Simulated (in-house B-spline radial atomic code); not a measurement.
# Rg¹⁰⁺: binding energies from hole states

How tightly is each shell of Rg¹⁰⁺ bound, and how much do the other electrons relax when one leaves?

Method: Dirac-Hartree-Fock, average of configuration, Fermi nucleus, basis-set limit. Code: in-house B-spline radial atomic code version 1.

### 1 The atom as given

* element: roentgenium (Z = 111)
* charge: +10
* electrons: 101
* configuration: [Rn] 5f14 6d1
* Hamiltonian: Dirac-Coulomb
* nucleus: Fermi, rms radius 6.052 fm

The outer shells:

[Rn] 5f14 6d1
```
[Rn] core
5f [↑↓][↑↓][↑↓][↑↓][↑↓][↑↓][↑↓]
6d [↑ ][  ][  ][  ][  ]
```

The boxes draw the filling by Hund's rule, which heavy ions in jj coupling don't follow; these runs average over all states of the configuration.

The configuration is taken from the isoelectronic series, and need not be the lowest at this charge.

Settings of the run:

```ini
Z = 111
electrons = 101.0
configuration = [Rn] 5f14 6d1
hamiltonian = dirac
method = hf
spin_polarised = False
nucleus = fermi
rms_radius = 6.0522139476378785
mass_number = 282
atomic_mass = 282.169343
speed_of_light = 137.035999084
```

From the earlier run of the reference: total energy -46146.918354 hartree. Levels, eight at most:

```
orbital  occupation  energy (eV)  <r> (bohr)
  5d5/2           6      -426.41      0.6147
  6s1/2           2      -290.83      0.9420
  6p1/2           2      -247.14      0.9925
  5f5/2           6      -230.45      0.7087
  5f7/2           8      -224.34      0.7244
  6p3/2           4      -199.13       1.173
  6d3/2         0.4      -148.06       1.363
  6d5/2         0.6      -143.44       1.416
```

### 2 The 1s hole

The settings differ from step 1 so:

```diff
@@ -1,4 +1,4 @@
 Z = 111
-electrons = 101.0
-configuration = [Rn] 5f14 6d1
+electrons = 100.0
+configuration = 1s1 2s2 2p6 3s2 3p6 3d10 4s2 4p6 4d10 4f14 5s2 5p6 5d10 5f14 6s2 6p6 6d1
 hamiltonian = dirac
```

From the run's result record (rounded, not every field):

```text
{
  "status": "converged",
  "scf [iteration, energy, orbital gradient]": [
    [1, -39176.0199248, 1.88],
    [2, -39222.9099465, 1.23],
    [3, -39244.1679381, 0.316],
    [4, -39245.4143367, 0.111],
    [5, -39245.498881, 0.0368],
    [6, -39245.5135347, 0.0107],
    [7, -39245.515412, 0.000404],
    [8, -39245.5154149, 0.000118],
    [9, -39245.5154151, 3.2e-06],
    [10, -39245.5154151, 1.56e-07]
  ],
  "energy [hartree]": {"total": -39245.5154151, "kinetic": 53782.1157757, "nuclear": -107761.804918, "coulomb": 15289.3528713, "exact_exchange": -555.179144266},
  "breit [hartree]": {"gaunt": 46.82227, "retardation": -6.044466, "frequency_dependence": -1.358425},
  "qed [hartree]": {"uehling": -18.43944, "wichmann_kroll": 1.157677},
  "recoil [hartree]": 0.04154959,
  "orbitals [hartree, bohr; first row names the columns]": [
    ["name", "occ", "eps", "<r>"],
    ["1s1/2", 1.0, -6995.1213, 0.0099794],
    ["2s1/2", 2.0, -1434.7407, 0.040636],
    ["2p1/2", 2.0, -1405.1605, 0.031472],
    ["2p3/2", 4.0, -1012.9816, 0.044671],
    ["3s1/2", 2.0, -393.38108, 0.10746],
    ["3p1/2", 2.0, -376.67071, 0.099095],
    ["3p3/2", 4.0, -281.28523, 0.12251],
    ["3d3/2", 4.0, -252.49857, 0.10447],
    ["3d5/2", 6.0, -235.99435, 0.11092],
    ["4s1/2", 2.0, -118.73578, 0.2305],
    ["4p1/2", 2.0, -110.13602, 0.22546],
    ["4p3/2", 4.0, -82.733571, 0.26735],
    ["4d3/2", 4.0, -68.523311, 0.25878],
    ["4d5/2", 6.0, -63.994607, 0.2702],
    ["4f5/2", 6.0, -45.264085, 0.24954],
    ["4f7/2", 8.0, -43.948084, 0.25485],
    ["5s1/2", 2.0, -36.066165, 0.4588],
    ["5p1/2", 2.0, -32.074383, 0.46553],
    ["5p3/2", 4.0, -24.309306, 0.54651],
    ["5d3/2", 4.0, -18.167425, 0.5785],
    ["5d5/2", 6.0, -17.018941, 0.60312],
    ["5f5/2", 6.0, -9.6108571, 0.68826],
    ["5f7/2", 8.0, -9.3669906, 0.70328],
    ["6s1/2", 2.0, -11.71346, 0.922],
    ["6p1/2", 2.0, -10.094858, 0.9659],
    ["6p3/2", 4.0, -8.1897325, 1.1389],
    ["6d3/2", 0.4, -6.2172107, 1.3089],
    ["6d5/2", 0.6, -6.0227279, 1.3593]
  ],
  "sum_r [bohr^k]": {"-1": 971.3447, "1": 39.88703, "2": 28.51453},
  "energy_minus_base [hartree]": 6901.40294
}
```

Wall time 1.4 s (1 thread, shared host).

energy_minus_base is the energy less that of the reference run.

### 3 The 2s hole

Settings of the run:

```ini
Z = 111
electrons = 100.0
configuration = 1s2 2s1 2p6 3s2 3p6 3d10 4s2 4p6 4d10 4f14 5s2 5p6 5d10 5f14 6s2 6p6 6d1
hamiltonian = dirac
method = hf
spin_polarised = False
nucleus = fermi
rms_radius = 6.0522139476378785
mass_number = 282
atomic_mass = 282.169343
speed_of_light = 137.035999084
```

Result record:

```text
{
  "status": "converged",
  "scf [iteration, energy, orbital gradient]": [
    [1, -44669.3784642, 3.71],
    [2, -44717.8984159, 1.23],
    [3, -44738.6673267, 0.317],
    [4, -44739.9062945, 0.112],
    [5, -44739.9932982, 0.0368],
    [6, -44740.0074782, 0.0115],
    [7, -44740.0097148, 0.000496],
    [8, -44740.0097181, 0.000121],
    [9, -44740.0097183, 3.08e-06],
    [10, -44740.0097183, 1.4e-07]
  ],
  "energy [hartree]": {"total": -44740.0097183, "kinetic": 62371.4539376, "nuclear": -122000.036423, "coulomb": 15508.3173867, "exact_exchange": -619.744619386},
  "breit [hartree]": {"gaunt": 80.22483, "retardation": -8.129707, "frequency_dependence": -2.546245},
  "qed [hartree]": {"uehling": -26.95429, "wichmann_kroll": 1.704917},
  "recoil [hartree]": 0.04185079,
  "orbitals [hartree, bohr; first row names the columns]": [
    ["name", "occ", "eps", "<r>"],
    ["1s1/2", 2.0, -6931.0314, 0.0099941],
    ["2s1/2", 1.0, -1426.7016, 0.040959],
    ["2p1/2", 2.0, -1387.9918, 0.031789],
    ["2p3/2", 4.0, -1005.6782, 0.04491],
    ["3s1/2", 2.0, -391.16642, 0.10781],
    ["3p1/2", 2.0, -373.70571, 0.099682],
    ["3p3/2", 4.0, -280.08311, 0.12289],
    ["3d3/2", 4.0, -252.25495, 0.10464],
    ["3d5/2", 6.0, -235.89715, 0.11104],
    ["4s1/2", 2.0, -118.15937, 0.23121],
    ["4p1/2", 2.0, -109.36006, 0.22648],
    ["4p3/2", 4.0, -82.425012, 0.268],
    ["4d3/2", 4.0, -68.467499, 0.25904],
    ["4d5/2", 6.0, -63.98168, 0.27035],
    ["4f5/2", 6.0, -45.366134, 0.24934],
    ["4f7/2", 8.0, -44.047002, 0.25464],
    ["5s1/2", 2.0, -35.906402, 0.46008],
    ["5p1/2", 2.0, -31.86511, 0.46743],
    ["5p3/2", 4.0, -24.231428, 0.54768],
    ["5d3/2", 4.0, -18.160437, 0.57884],
    ["5d5/2", 6.0, -17.022429, 0.60325],
    ["5f5/2", 6.0, -9.6365267, 0.68726],
    ["5f7/2", 8.0, -9.3916468, 0.70225],
    ["6s1/2", 2.0, -11.672585, 0.92463],
    ["6p1/2", 2.0, -10.043803, 0.96995],
    ["6p3/2", 4.0, -8.1732122, 1.1412],
    ["6d3/2", 0.4, -6.2179229, 1.3092],
    ["6d5/2", 0.6, -6.0247727, 1.3593]
  ],
  "sum_r [bohr^k]": {"-1": 1099.848, "1": 39.88991, "2": 28.55917},
  "energy_minus_base [hartree]": 1406.90864
}
```

Wall time 2.5 s (1 thread, shared host).

### 4 The 2p1/2 hole

In configurations, a minus sign after the shell means j = l − 1/2 and a plus sign j = l + 1/2; the count of electrons follows.

Settings of the run:

```ini
Z = 111
electrons = 100.0
configuration = 1s2 2s2 2p-1 2p+4 3s2 3p6 3d10 4s2 4p6 4d10 4f14 5s2 5p6 5d10 5f14 6s2 6p6 6d1
hamiltonian = dirac
method = hf
spin_polarised = False
nucleus = fermi
rms_radius = 6.0522139476378785
mass_number = 282
atomic_mass = 282.169343
speed_of_light = 137.035999084
```

Result record:

```text
{
  "status": "converged",
  "scf [iteration, energy, orbital gradient]": [
    [1, -44709.2646912, 4.74],
    [2, -44757.1038362, 1.23],
    [3, -44778.0072504, 0.317],
    [4, -44779.2479591, 0.112],
    [5, -44779.3342394, 0.0368],
    [6, -44779.3485362, 0.0113],
    [7, -44779.3506847, 0.000459],
    [8, -44779.3506878, 0.00012],
    [9, -44779.350688, 3.41e-06],
    [10, -44779.350688, 1.3e-07]
  ],
  "energy [hartree]": {"total": -44779.350688, "kinetic": 62395.5568918, "nuclear": -122021.199324, "coulomb": 15467.5040696, "exact_exchange": -621.212325436},
  "breit [hartree]": {"gaunt": 76.7662, "retardation": -7.950924, "frequency_dependence": -2.547654},
  "qed [hartree]": {"uehling": -28.46535, "wichmann_kroll": 1.7813},
  "recoil [hartree]": 0.0478213,
  "orbitals [hartree, bohr; first row names the columns]": [
    ["name", "occ", "eps", "<r>"],
    ["1s1/2", 2.0, -6940.3769, 0.0099843],
    ["2s1/2", 2.0, -1427.042, 0.04082],
    ["2p1/2", 1.0, -1393.8258, 0.031889],
    ["2p3/2", 4.0, -1008.9054, 0.044829],
    ["3s1/2", 2.0, -391.96782, 0.10774],
    ["3p1/2", 2.0, -373.62736, 0.099575],
    ["3p3/2", 4.0, -280.51971, 0.12276],
    ["3d3/2", 4.0, -252.21105, 0.10464],
    ["3d5/2", 6.0, -236.05138, 0.11096],
    ["4s1/2", 2.0, -118.3583, 0.23098],
    ["4p1/2", 2.0, -109.35109, 0.22644],
    ["4p3/2", 4.0, -82.536588, 0.26778],
    ["4d3/2", 4.0, -68.453741, 0.25903],
    ["4d5/2", 6.0, -64.020543, 0.27022],
    ["4f5/2", 6.0, -45.339155, 0.2494],
    ["4f7/2", 8.0, -44.022349, 0.25469],
    ["5s1/2", 2.0, -35.961277, 0.45966],
    ["5p1/2", 2.0, -31.861505, 0.46742],
    ["5p3/2", 4.0, -24.260479, 0.54726],
    ["5d3/2", 4.0, -18.155349, 0.57889],
    ["5d5/2", 6.0, -17.030534, 0.60302],
    ["5f5/2", 6.0, -9.6299082, 0.68753],
    ["5f7/2", 8.0, -9.3855567, 0.70249],
    ["6s1/2", 2.0, -11.686558, 0.92377],
    ["6p1/2", 2.0, -10.042532, 0.96997],
    ["6p3/2", 4.0, -8.1796068, 1.1404],
    ["6d3/2", 0.4, -6.2166642, 1.3094],
    ["6d5/2", 0.6, -6.0260069, 1.3589]
  ],
  "sum_r [bohr^k]": {"-1": 1100.09, "1": 39.89022, "2": 28.54771},
  "energy_minus_base [hartree]": 1367.56767
}
```

Wall time 1.6 s (1 thread, shared host).

[end of part 1 of 2]
